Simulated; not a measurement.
A first try at a geometry optimisation of C3H5BTe, SMILES BC1C=C[Te]1, using the program, Python API.

Notebook, run cell by cell (the value of a cell's last expression is shown):

In [1]:
```python
import warnings

import dft as az
import numpy as np
```

In [2]:
```python
config = {
    "basis": "def2-SVP",
    "xc": "HF",
    "smearing": "fermi_dirac",
    "width_ev": 0.1,
}

warnings.simplefilter("ignore", az.DeckWarning)
```

In [3]:
```python
geometry_ang = [
    ("B", (-0.0674, 0.825, 1.414)),
    ("C", (-0.6092, 0.1255, 0.082)),
    ("C", (0.438, 0.1168, -0.971)),
    ("C", (0.5333, -1.2404, -1.1699)),
    ("Te", (-0.8668, -1.8366, 0.4031)),
    ("H", (0.8725, 0.5398, 1.949)),
    ("H", (-0.7387, 1.7432, 1.8692)),
    ("H", (-1.4939, 0.6115, -0.321)),
    ("H", (1.011, 0.9367, -1.4072)),
    ("H", (1.0043, -1.8726, -1.8452)),
]
molecule = az.Crystal.molecule()
for symbol, xyz in geometry_ang:
    molecule = molecule.atom(symbol, xyz)
```

In [4]:
```python
setup = (
    molecule.calculation()
    .basis(gaussian=config["basis"])
    .functional(config["xc"])
    .occupations(config["smearing"], width=config["width_ev"])
)
symbols = [site.symbol for site in molecule.cartesian_sites]
start = np.array([site.position_ang for site in molecule.cartesian_sites], dtype=float)
report = setup.relax(force_tolerance=0.005, max_steps=30).run().report
end = np.array(report["positions_ang"])
```
```text
Traceback (most recent call last):
  File "<cell 4>", line 9, in <module>
    report = setup.relax(force_tolerance=0.005, max_steps=30).run().report
             ~~~~~~~~~~~~~~~~~~~~~~~~~~~~~~~~~~~~~~~~~~~~~~~~~~~~^^
  ...
dft.RefusalError: invalid value for `basis.gaussian`: such a run doesn't read scf.occupations; remove what it names
```

Find the fault and give the corrected session.

The fault: in this program a Gaussian-basis run takes no smearing. The cap on steps that the faulty run carried goes too. The correction:

```diff
--- before
+++ after
@@
     "xc": "HF",
-    "smearing": "fermi_dirac",
-    "width_ev": 0.1,
 }
@@
     .functional(config["xc"])
-    .occupations(config["smearing"], width=config["width_ev"])
 )
@@
 start = np.array([site.position_ang for site in molecule.cartesian_sites], dtype=float)
-report = setup.relax(force_tolerance=0.005, max_steps=30).run().report
+report = setup.relax(force_tolerance=0.005).run().report
 end = np.array(report["positions_ang"])
```

Notebook, run cell by cell (the value of a cell's last expression is shown):

(earlier cells as before)

**Cell 2**
```python
config = {
    "basis": "def2-SVP",
    "xc": "HF",
}

warnings.simplefilter("ignore", az.DeckWarning)
```

**Cell 3**
```python
geometry_ang = [
    ("B", (-0.0674, 0.825, 1.414)),
    ("C", (-0.6092, 0.1255, 0.082)),
    ("C", (0.438, 0.1168, -0.971)),
    ("C", (0.5333, -1.2404, -1.1699)),
    ("Te", (-0.8668, -1.8366, 0.4031)),
    ("H", (0.8725, 0.5398, 1.949)),
    ("H", (-0.7387, 1.7432, 1.8692)),
    ("H", (-1.4939, 0.6115, -0.321)),
    ("H", (1.011, 0.9367, -1.4072)),
    ("H", (1.0043, -1.8726, -1.8452)),
]
molecule = az.Crystal.molecule()
for symbol, xyz in geometry_ang:
    molecule = molecule.atom(symbol, xyz)
```

**Cell 4**
```python
setup = (
    molecule.calculation()
    .basis(gaussian=config["basis"])
    .functional(config["xc"])
)
symbols = [site.symbol for site in molecule.cartesian_sites]
start = np.array([site.position_ang for site in molecule.cartesian_sites], dtype=float)
report = setup.relax(force_tolerance=0.005).run().report
end = np.array(report["positions_ang"])
```

**Cell 5**
```python
for key in ("converged", "free_energy_ev", "reference_energy_ev", "n_frozen", "n_occupied", "n_virtual"):
    print(f"{key:22s} {report[key]}")
```
Output:
```text
converged              True
free_energy_ev         -11102.469085611445
reference_energy_ev    -11102.469085611445
n_frozen               0
n_occupied             [26, 26]
n_virtual              [81, 81]
```

**Cell 6**
```python
print("final positions (A) and the move of each atom")
for symbol, xyz, old in zip(symbols, end, start):
    print(f"{symbol:2s} {xyz[0]:10.5f} {xyz[1]:10.5f} {xyz[2]:10.5f}   {np.linalg.norm(xyz - old):7.4f}")
with open("c3h5bte_opt.xyz", "w") as handle:
    handle.write(f"{len(symbols)}\nrelaxed C3H5BTe\n")
    handle.writelines(f"{s:2s} {x:11.6f} {y:11.6f} {z:11.6f}\n" for s, (x, y, z) in zip(symbols, end))
```
Output:
```text
final positions (A) and the move of each atom
B    -0.11471    0.79440    1.42018    0.0567
C    -0.58463    0.48798   -0.02627    0.3791
C     0.40535    0.04767   -1.06733    0.1230
C     0.53737   -1.26862   -1.04171    0.1313
Te   -0.90494   -1.69983    0.46134    0.1535
H     1.03524    0.65408    1.72765    0.2976
H    -0.91939    1.17850    2.22640    0.6922
H    -1.50583    0.93918   -0.38736    0.3345
H     0.94777    0.73905   -1.70568    0.3635
H     1.18687   -1.92351   -1.60421    0.3066
```

`c3h5bte_opt.xyz`, as written:
```text
10
relaxed C3H5BTe
B    -0.114710    0.794404    1.420180
C    -0.584629    0.487983   -0.026274
C     0.405349    0.047667   -1.067332
C     0.537369   -1.268618   -1.041710
Te   -0.904941   -1.699830    0.461343
H     1.035240    0.654085    1.727649
H    -0.919390    1.178497    2.226401
H    -1.505830    0.939179   -0.387365
H     0.947773    0.739047   -1.705682
H     1.186869   -1.923513   -1.604210
```

Notes:
- Total energies depend on the basis set; only differences at equal settings carry meaning.
- The end point is the stationary point reached from this start; no frequency run checks that it is a minimum, and the basis set is modest.
- def2 sets replace the cores of elements past krypton by effective core potentials.
- It ran for 48 s on 1 thread of Arm Neoverse V1, with other jobs on the host, peak memory 0.32 GiB.
